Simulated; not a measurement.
# SmO3: what a guessed cell relaxes into, part 2 of 2

Where does this trial cell of SmO3 go when cell and atoms are let free?

DFT PBE, scalar-relativistic, plane waves, PAW; 4f electrons in the core of a trivalent norm-conserving potential. Earlier steps stand in the parts before.

**4. Full relaxation**

The end of the coarse run is made exact in the group found at a tolerance of 0.06 Å and reduced to its primitive cell.

input.yaml

```yaml
crystal:
  lattice:
    - [-2.3413207377, 2.3413207377, 2.3413207377]
    - [2.3413207377, -2.3413207377, 2.3413207377]
    - [2.3413207377, 2.3413207377, -2.3413207377]
  atoms:
    - { symbol: Sm, position: [0.0, 0.0, 0.0] }
    - { symbol: O, position: [0.0, 0.5, 0.5] }
    - { symbol: O, position: [0.5, 0.0, 0.5] }
    - { symbol: O, position: [0.5, 0.5, 0.0] }
basis:
  ecutwfc: 690
kpoints:
  mp_grid: { grid: [14, 14, 14] }
hamiltonian:
  xc: pbe
  pseudopotentials:
    kind: paw
    paw: { Sm: "pseudopotentials/pbe/nc/lanthanide_3plus/Sm.nc.paw" }
scf:
  occupations: { method: gaussian, width: 0.1 }
output:
  forces: true
  stress: true
  eigenvalues: true
relax:
  adjacent_minimum: "off"
  f_tol: 0.01
  max_steps: 80
  cell: { stress_tol: 0.05 }
```

On the command line:

```console
$ dft run input.yaml --threads 1 --pin off --max-ram 2560MiB --backend cpu --events-out ev --progress --plain --runs-dir out
```

Output:

```text
Warning: RAYON_NUM_THREADS=1 ignored (pool sized by the plan → 1); use --threads N
Sm: read from a norm-conserving record beside PAW files; such a site has no one-centre terms, and under a hybrid no exact exchange with its core (scaled_semilocal), whatever hamiltonian.pseudopotentials.frozen_core_exchange says
Engine: dft, x86_64-unknown-linux-gnu
Pseudopotentials: kind: paw
Pseudopotential: Sm, nc, valence charge 11, recommended cutoff 680.284656 eV (normal), <dir>
Pseudopotential: O, paw, valence charge 6, recommended cutoff 420 eV (normal), O.paw
Functional definition: PBE
  parameter kappa = 0.804
  parameter beta = 0.06672455060314922
  exchange = pbe_x(kappa = kappa, mu = beta*pi^2/3)
  correlation = pbe_c(beta = beta)
Crystal: 4 atoms, lattice volume = 51.338 Å³
Basis set: ecut = 690 eV, 2123 PW (Γ), exchange–correlation on 72×72×72 points (8 copies of the dense FFT grid, shifted against one another)
Bands: 19, of which v1, the nominal top of the filled ones, is band 15 counted from 1 (14 counted from 0)
Symmetry: 48 space group operations
Space group: Im-3m (ITA 229), of the structure as read, at distance tolerance 3.7e-5 Å
k-points: 104 of 2744
Non-local potential: Sm, projectors of the file, l = 0: 2, l = 1: 2, l = 2: 2, l = 3: 1
Non-local potential: O, projectors of the file, l = 0: 2, l = 1: 2, l = 2: 1
PAW form: soft (Blöchl's): semilocal exchange-correlation on the pseudo side does not see the compensation charge
PAW one-centre angular grid: O, 110 points (default); XC on 64 Gauss nodes
Initial density: superposition of atomic densities (chi_scale 0.1, normalization cell, long waves kept (reshape's long-wave potential 0.00 eV rms))
Initial wavefunctions: pseudopotential atomic-orbital guess
Functional: x = pbe(κ = 0.804, μ = 0.2195149727645171), c = pbe(β = 0.06672455060314922)
SCF iter   1: F=—  HF=-2791.561433 eV  |F-HF|=—  |Δ(HF+E_count)|=         —  Δρ=8.44e-2  dr2=2.94e0  ethr=3.10e-3  ⟨swp⟩=6.6  Hψ=9246  notcnv=0
preconditioner: auto → Kerker (q_TF=auto, 2.481 Å⁻¹)  [metal: Δε(μ)=0.029 eV  Ē_g=13.019 eV  σ=0.100 eV  W_gap=0.16  n_scr=12 (ndim 8)  ℏωp=26.9 eV  f_vac=0.000  D(μ)=0.98/eV (n_scr^D=0)]
SCF iter   2: F=—  HF=-2790.887083 eV  |F-HF|=—  |Δ(HF+E_count)|=   6.74e-1  Δρ=4.18e-2  dr2=8.60e-1  ethr=3.10e-3  ⟨swp⟩=2.8  Hψ=4335  notcnv=0  defer=41
SCF iter   3: F=—  HF=-2790.589486 eV  |F-HF|=—  |Δ(HF+E_count)|=   2.98e-1  Δρ=1.01e-2  dr2=8.47e-2  ethr=2.97e-3  ⟨swp⟩=3.4  Hψ=3783  notcnv=0  defer=43
SCF iter   4: F=—  HF=-2790.569770 eV  |F-HF|=—  |Δ(HF+E_count)|=   1.97e-2  Δρ=3.48e-3  dr2=5.92e-3  ethr=2.92e-4  ⟨swp⟩=2.0  Hψ=4571  notcnv=0  defer=38
SCF iter   5: F=—  HF=-2790.572425 eV  |F-HF|=—  |Δ(HF+E_count)|=   2.65e-3  Δρ=5.40e-4  dr2=1.12e-4  ethr=2.04e-5  ⟨swp⟩=2.3  Hψ=3595  notcnv=0  defer=38
SCF iter   6: F=—  HF=-2790.572513 eV  |F-HF|=—  |Δ(HF+E_count)|=   8.84e-5  Δρ=9.90e-5  dr2=3.57e-6  ethr=3.87e-7  ⟨swp⟩=2.8  Hψ=3632  notcnv=0  defer=38
SCF iter   7: F=—  HF=-2790.572521 eV  |F-HF|=—  |Δ(HF+E_count)|=   7.28e-6  Δρ=2.12e-5  dr2=3.15e-7  ethr=1.23e-8  ⟨swp⟩=2.9  Hψ=3574  notcnv=0  defer=38
SCF iter   8: F=-2790.572521 eV  HF=-2790.572521 eV  |F-HF|=2.40e-10  |Δ(HF+E_count)|=   1.95e-7  Δρ=4.81e-6  dr2=1.82e-8  ethr=3.45e-10  ⟨swp⟩=8.3  Hψ=10169  notcnv=0
SCF 1 converged in 8 iterations: F = -2790.572521 eV  dr2 = 1.82e-8
relax step   1: F+E_penalty+E_count = -2790.57252078 eV  Δ(F+E_penalty+E_count) = +0.000e0 eV  max|allowed force component| = 5.352e-29 eV/Å  Δτ_max = 0.0000 Å  P = +0.264 GPa  Ω = 51.338 Å³  (8 SCF iters, dr2 threshold 1.00e-7 eV, accepted)
Crystal: 4 atoms, lattice volume = 51.492 Å³
Initial density: handed on by an earlier stage of this run
Initial wavefunctions: those handed on with the density
iter 1 solved again at ethr=1.43e-7 eV; its pass at ethr=3.10e-3 eV (dr2=4.16e-5 eV) is discarded
SCF iter   1: F=—  HF=-2790.572581 eV  |F-HF|=—  |Δ(HF+E_count)|=         —  Δρ=2.62e-4  dr2=3.77e-5  ethr=1.43e-7  ⟨swp⟩=3.0  Hψ=12487  notcnv=0
preconditioner: auto → Kerker (q_TF=auto, 2.479 Å⁻¹)  [metal: Δε(μ)=0.083 eV  Ē_g=13.270 eV  σ=0.100 eV  W_gap=0.43  n_scr=12 (ndim 8)  ℏωp=26.9 eV  f_vac=0.000  D(μ)=0.88/eV (n_scr^D=0)]
SCF iter   2: F=—  HF=-2790.572575 eV  |F-HF|=—  |Δ(HF+E_count)|=   5.37e-6  Δρ=1.63e-4  dr2=1.86e-5  ethr=1.30e-7  ⟨swp⟩=1.2  Hψ=1999  notcnv=0
SCF iter   3: F=—  HF=-2790.572568 eV  |F-HF|=—  |Δ(HF+E_count)|=   7.42e-6  Δρ=3.70e-5  dr2=3.32e-7  ethr=6.41e-8  ⟨swp⟩=2.7  Hψ=3487  notcnv=0
iter 4 did not close the SCF: its close was put off for the readings that it lacked (scf_convergence_deferred on its scf_iter line)
SCF iter   4: F=-2790.572568 eV  HF=-2790.572568 eV  |F-HF|=2.14e-8  |Δ(HF+E_count)|=   2.20e-7  Δρ=6.61e-6  dr2=2.19e-8  ethr=1.15e-9  ⟨swp⟩=2.5  Hψ=3460  notcnv=0
iter 5 did not close the SCF: its close was put off for the readings that it lacked (scf_convergence_deferred on its scf_iter line)
SCF iter   5: F=-2790.572568 eV  HF=-2790.572568 eV  |F-HF|=9.54e-10  |Δ(HF+E_count)|=   2.53e-8  Δρ=1.09e-6  dr2=5.44e-10  ethr=7.55e-11  ⟨swp⟩=2.3  Hψ=3502  notcnv=0
SCF iter   6: F=-2790.572568 eV  HF=-2790.572568 eV  |F-HF|=3.59e-11  |Δ(HF+E_count)|=   1.05e-9  Δρ=2.53e-7  dr2=3.97e-11  ethr=1.88e-12  ⟨swp⟩=2.0  Hψ=6121  notcnv=0
SCF 2 converged in 6 iterations: F = -2790.572568 eV  dr2 = 3.97e-11
relax step   2: F+E_penalty+E_count = -2790.57256824 eV  Δ(F+E_penalty+E_count) = -4.746e-5 eV  max|allowed force component| = 4.467e-29 eV/Å  Δτ_max = 0.0000 Å  P = -0.151 GPa  Ω = 51.492 Å³  energy of the carried Pulay correction = -6.048e-6 eV  (6 SCF iters, dr2 threshold 1.75e-7 eV, accepted)
Crystal: 4 atoms, lattice volume = 51.436 Å³
iter 1 solved again at ethr=1.85e-8 eV; its pass at ethr=3.10e-3 eV (dr2=5.37e-6 eV) is discarded
SCF iter   1: F=—  HF=-2790.572595 eV  |F-HF|=—  |Δ(HF+E_count)|=         —  Δρ=9.48e-5  dr2=4.86e-6  ethr=1.85e-8  ⟨swp⟩=3.0  Hψ=12540  notcnv=0
preconditioner: auto → Kerker (q_TF=auto, 2.480 Å⁻¹)  [metal: Δε(μ)=0.083 eV  Ē_g=13.274 eV  σ=0.100 eV  W_gap=0.43  n_scr=12 (ndim 8)  ℏωp=26.9 eV  f_vac=0.000  D(μ)=0.88/eV (n_scr^D=0)]
SCF iter   2: F=—  HF=-2790.572598 eV  |F-HF|=—  |Δ(HF+E_count)|=   2.61e-6  Δρ=5.88e-5  dr2=2.39e-6  ethr=1.68e-8  ⟨swp⟩=1.2  Hψ=1998  notcnv=0
iter 3 did not close the SCF: its close was put off for the readings that it lacked (scf_convergence_deferred on its scf_iter line)
SCF iter   3: F=-2790.572597 eV  HF=-2790.572597 eV  |F-HF|=2.67e-8  |Δ(HF+E_count)|=   9.35e-7  Δρ=1.33e-5  dr2=4.36e-8  ethr=8.25e-9  ⟨swp⟩=2.8  Hψ=3549  notcnv=0
iter 4 did not close the SCF: its close was put off for the readings that it lacked (scf_convergence_deferred on its scf_iter line)
SCF iter   4: F=-2790.572597 eV  HF=-2790.572597 eV  |F-HF|=2.93e-9  |Δ(HF+E_count)|=   2.91e-8  Δρ=2.41e-6  dr2=2.86e-9  ethr=1.50e-10  ⟨swp⟩=2.5  Hψ=3468  notcnv=0
iter 5 did not close the SCF: its close was put off for the readings that it lacked (scf_convergence_deferred on its scf_iter line)
SCF iter   5: F=-2790.572597 eV  HF=-2790.572597 eV  |F-HF|=1.22e-10  |Δ(HF+E_count)|=   3.44e-9  Δρ=3.95e-7  dr2=7.14e-11  ethr=9.87e-12  ⟨swp⟩=2.3  Hψ=3545  notcnv=0
SCF iter   6: F=-2790.572597 eV  HF=-2790.572597 eV  |F-HF|=5.00e-12  |Δ(HF+E_count)|=  1.36e-10  Δρ=9.10e-8  dr2=5.30e-12  ethr=1.00e-12  ⟨swp⟩=1.8  Hψ=5607  notcnv=0
SCF 3 converged in 6 iterations: F = -2790.572597 eV  dr2 = 5.30e-12
relax step   3: F+E_penalty+E_count = -2790.57259710 eV  Δ(F+E_penalty+E_count) = -2.886e-5 eV  max|allowed force component| = 7.184e-30 eV/Å  Δτ_max = 0.0000 Å  P = -0.001 GPa  Ω = 51.436 Å³  energy of the carried Pulay correction = -3.842e-6 eV  (6 SCF iters, dr2 threshold 5.74e-8 eV, accepted)
Initial wavefunctions: pseudopotential atomic-orbital guess (no wavefunctions were taken with the density)
iter 1 solved again at ethr=8.93e-8 eV; its pass at ethr=3.10e-3 eV (dr2=2.59e-5 eV) is discarded
SCF iter   1: F=—  HF=-2790.572596 eV  |F-HF|=—  |Δ(HF+E_count)|=         —  Δρ=1.17e-6  dr2=8.44e-11  ethr=8.93e-8  ⟨swp⟩=5.3  Hψ=16787  notcnv=0
eigensolver tolerance schedule: the retry pair's looser diagonalisation over-reported the residual by 306675.84 of it (diagonalisation noise at an unbounded share of the residual, at the tolerance the schedule requests for it); recorded, not acted on — ethr = c·dr2/N_el stays at c = 1.0e-1
SCF iter   2: F=—  HF=-2790.572601 eV  |F-HF|=—  |Δ(HF+E_count)|=   5.15e-6  Δρ=5.87e-7  dr2=1.85e-11  ethr=1.00e-12  ⟨swp⟩=4.1  Hψ=6330  notcnv=0
iter 3 did not close the SCF: its close was put off for the readings that it lacked (scf_convergence_deferred on its scf_iter line)
SCF iter   3: F=-2790.572601 eV  HF=-2790.572601 eV  |F-HF|=2.23e-11  |Δ(HF+E_count)|=  5.05e-11  Δρ=3.20e-7  dr2=6.13e-12  ethr=1.00e-12  ⟨swp⟩=1.0  Hψ=1978  notcnv=0
iter 4 did not close the SCF: its close was put off for the readings that it lacked (scf_convergence_deferred on its scf_iter line)
SCF iter   4: F=-2790.572601 eV  HF=-2790.572601 eV  |F-HF|=4.55e-13  |Δ(HF+E_count)|=  2.32e-11  Δρ=2.17e-8  dr2=3.27e-13  ethr=1.00e-12  ⟨swp⟩=1.0  Hψ=1978  notcnv=0
iter 5 did not close the SCF: its close was put off for the readings that it lacked (scf_convergence_deferred on its scf_iter line)
SCF iter   5: F=-2790.572601 eV  HF=-2790.572601 eV  |F-HF|=1.36e-12  |Δ(HF+E_count)|=  4.55e-13  Δρ=8.15e-9  dr2=5.06e-14  ethr=1.00e-12  ⟨swp⟩=1.0  Hψ=1980  notcnv=0
iter 6 did not close the SCF: its close was put off for the readings that it lacked (scf_convergence_deferred on its scf_iter line)
SCF iter   6: F=-2790.572601 eV  HF=-2790.572601 eV  |F-HF|=4.55e-13  |Δ(HF+E_count)|=    0.00e0  Δρ=3.89e-9  dr2=4.48e-15  ethr=1.00e-12  ⟨swp⟩=1.3  Hψ=2020  notcnv=0
SCF iter   7: F=-2790.572601 eV  HF=-2790.572601 eV  |F-HF|=9.09e-13  |Δ(HF+E_count)|=    0.00e0  Δρ=7.89e-10  dr2=2.02e-16  ethr=1.00e-12  ⟨swp⟩=2.5  Hψ=5788  notcnv=0
SCF 4 converged in 7 iterations: F = -2790.572601 eV  dr2 = 2.02e-16
relax step   4: F+E_penalty+E_count = -2790.57260108 eV  Δ(F+E_penalty+E_count) = -3.982e-6 eV  max|allowed force component| = 7.340e-30 eV/Å  Δτ_max = 0.0000 Å  P = -0.000 GPa  Ω = 51.436 Å³  stress off target by 3.51e-4 GPa  SCF on the basis re-selected at this cell (its energy is not comparable with the rows above)  (7 SCF iters)
basis re-selected at this cell: Δ(F+E_penalty+E_count) = -3.982e-6 eV, ΔP = +0.000 GPa vs the last step (what re-selecting the basis moved, of the pressure what is left beyond the Pulay correction that the steps carried, after the strain that the cell walked since its last selection, with what the two solves' SCF thresholds leave and, on support functions, any second-order correction that the steps lacked; it is no measure of the basis error at this ecutwfc). This SCF's stress stands 3.51e-4 GPa from its target on what of the cell is left free (relax.cell.stress_tol is 5.00e-2 GPa) and its largest allowed force component is 7.34e-30 eV/Å (relax.f_tol is 1.00e-2 eV/Å): within both
SCF converged after 7 iterations
Free energy (F): -2790.572601 eV
Harris-Foulkes:  -2790.572601 eV  (|F-HF|=9.09e-13)
Internal energy: -2790.568199 eV  (E = F + TS)
E sigma→0 (E₀):  -2790.570400 eV
Entropy (-TS):   -0.004402 eV (-1.100 meV/atom)
Fermi energy:    8.438720 eV
--- Per-component energies (eV) ---
  E_band       = -83.553227
  E_kinetic    = 771.608636
  E_local      = -1257.477235  (includes V_loc(G=0)·N_el)
  E_nonlocal   = 179.319844
  E_hartree    = 395.798470
  E_xc         = -490.379219
  E_vxc        = -465.516689  (∫ρ·V_xc dr)
  E_paw        = -470.865269  (= ΣΔE_a)
  E_vpaw       = -103.085554  (= ΣTr[D̂ρ^β])
  E_aug_tail   = 0.000832  (compensation charges beyond the density's cutoff)
  E_ewald      = -1918.574258
  E_smearing   = -0.004402  (= −TS)
  E_closure    = -0.000000  (closes the sum)
  Σ components = -2790.572601   (vs F -2790.572601, Δ=0.00e0)
--- Forces (eV/Å), atoms counted from 1 ---
  atom   1  Sm    -0.00000000     0.00000000     0.00000000
  atom   2  O     -0.00000000    -0.00000000     0.00000000
  atom   3  O      0.00000000     0.00000000     0.00000000
  atom   4  O      0.00000000    -0.00000000    -0.00000000
  max |Σ_I F_I| component: 1.91e-29 eV/Å
--- Stress (GPa, compression-positive) ---
       -0.000351       0.000000      -0.000000
        0.000000      -0.000351       0.000000
       -0.000000       0.000000      -0.000351
  P = ⅓ Tr σ = -0.0004 GPa (-0.004 kbar)
--- Band table (eV; the first three rows and the last of 104) ---
  k-point 0: bands = ["-30.7483", "-10.2006", "-10.2006", "-10.2006", "-9.7789", "-7.7207", "-7.7207", "4.6211", "4.6211", "4.6211", "6.9385", "6.9385", "6.9385", "9.3345", "9.3345", "9.3345", "11.8560", "11.8560", "11.8560"]
  k-point 1: bands = ["-30.7471", "-10.4220", "-10.2383", "-10.2046", "-9.5391", "-7.7279", "-7.6614", "4.5857", "4.6386", "4.6755", "6.8121", "6.8123", "6.9383", "9.2480", "9.2727", "9.3240", "11.9461", "11.9673", "12.0081"]
  k-point 2: bands = ["-30.7439", "-10.7379", "-10.3365", "-10.2158", "-9.1786", "-7.7399", "-7.5017", "4.4899", "4.6994", "4.8357", "6.4758", "6.4788", "6.9392", "9.0030", "9.0911", "9.2949", "12.1991", "12.2929", "12.4351"]
  k-point 103: bands = ["-30.7147", "-10.3923", "-10.3923", "-10.3923", "-9.0997", "-9.0997", "-6.9913", "4.2705", "4.2705", "4.2705", "7.2267", "7.2267", "7.2267", "9.2567", "9.2567", "9.2567", "14.4787", "14.4787", "14.4787"]
--- Relaxed structure (3 steps of the walk, 3 accepted, 1 SCFs on fresh bases) ---
  F+E_penalty+E_count = -2790.57260108 eV   max|allowed force component| = 7.340e-30 eV/Å   (the final SCF, on the basis selected at the relaxed cell)
  cell:  # Å, volume = 51.4361 Å³
    - [-2.3428037069005545, 2.3428037069005545, 2.3428037069005545]
    - [2.3428037069005545, -2.3428037069005545, 2.3428037069005545]
    - [2.3428037069005545, 2.3428037069005545, -2.3428037069005545]
  atoms:
    - { symbol: Sm, position: [5.944445325075913e-36, -2.5973477321383106e-35, -2.463463828419529e-35] }
    - { symbol: O, position: [-1.4174488651263366e-35, 0.5, 0.5] }
    - { symbol: O, position: [0.5, -1.5212719611177536e-35, 0.5] }
    - { symbol: O, position: [0.5, 0.5, -2.444073669691385e-35] }
```

Run time: 17 s. Hardware: 1 thread of AMD EPYC 9R45 (Zen 5), shared host; peak memory 0.47 GiB.

Step by step:

| step | E - E(step 1) (eV/cell) | largest force component (eV/Å) | pressure (GPa) | volume (Å³) |
| --- | --- | --- | --- | --- |
| 1 | 0.0000 | 0.0000 | 0.26 | 51.34 |
| 2 | 0.0000 | 0.0000 | -0.15 | 51.49 |
| 3 | -0.0001 | 0.0000 | 0.00 | 51.44 |
| 4 | -0.0001 | 0.0000 | 0.00 | 51.44 |

Step 1 is the start. Step 4 repeats the geometry before it on a plane-wave basis chosen anew for that cell, so its energy need not be comparable with the rows above.

Lengths and angles in the start's conventional setting:

|  | before | after | change |
| --- | --- | --- | --- |
| a (Å) | 4.683 | 4.686 | +0.1 % |
| b (Å) | 4.683 | 4.686 | +0.1 % |
| c (Å) | 4.683 | 4.686 | +0.1 % |
| volume (Å³/atom) | 12.83 | 12.86 | +0.2 % |
| shortest distance (Å) | 2.341 | 2.343 | +0.1 % |
| space group (0.01 Å) | Im-3m | Im-3m | same |

Forces and stress were held to the start's 48 operations: a distortion of lower symmetry was not tested.

**5. Summary of results**

The summary covers parts 1 to 2. Changes of volume or cell count from the first structure of part 1.

| quantity | value |
| --- | --- |
| symmetry at the end (tolerance 0.05 Å) | space group Im-3m (No. 229) |
| conventional cell | a = 4.686 Å, b = 4.686 Å, c = 4.686 Å, α = 90.00°, β = 90.00°, γ = 90.00° |
| volume | 12.86 Å³/atom |
| energy over the elements (uncorrected; H, N, O, F and Cl as molecules) | -1.36 eV/atom |
| gap on the mesh | none (metal) |

The space group Im-3m (No. 229) is kept, and the volume per atom shrinks by 11.4 % from the first guess. It lies below the elements, which doesn't yet make it stable: competing phases were not computed in this session. No finished test with a distortion of lower symmetry is shown, so the end may be a saddle point. The runs treat Sm without spin-orbit coupling. The final runs have no spin polarisation, so no magnetic state was tried and one may lie lower. The lanthanide's 4f electrons sit in the core of its potential, so it is trivalent by construction and shows no f bands or moments.
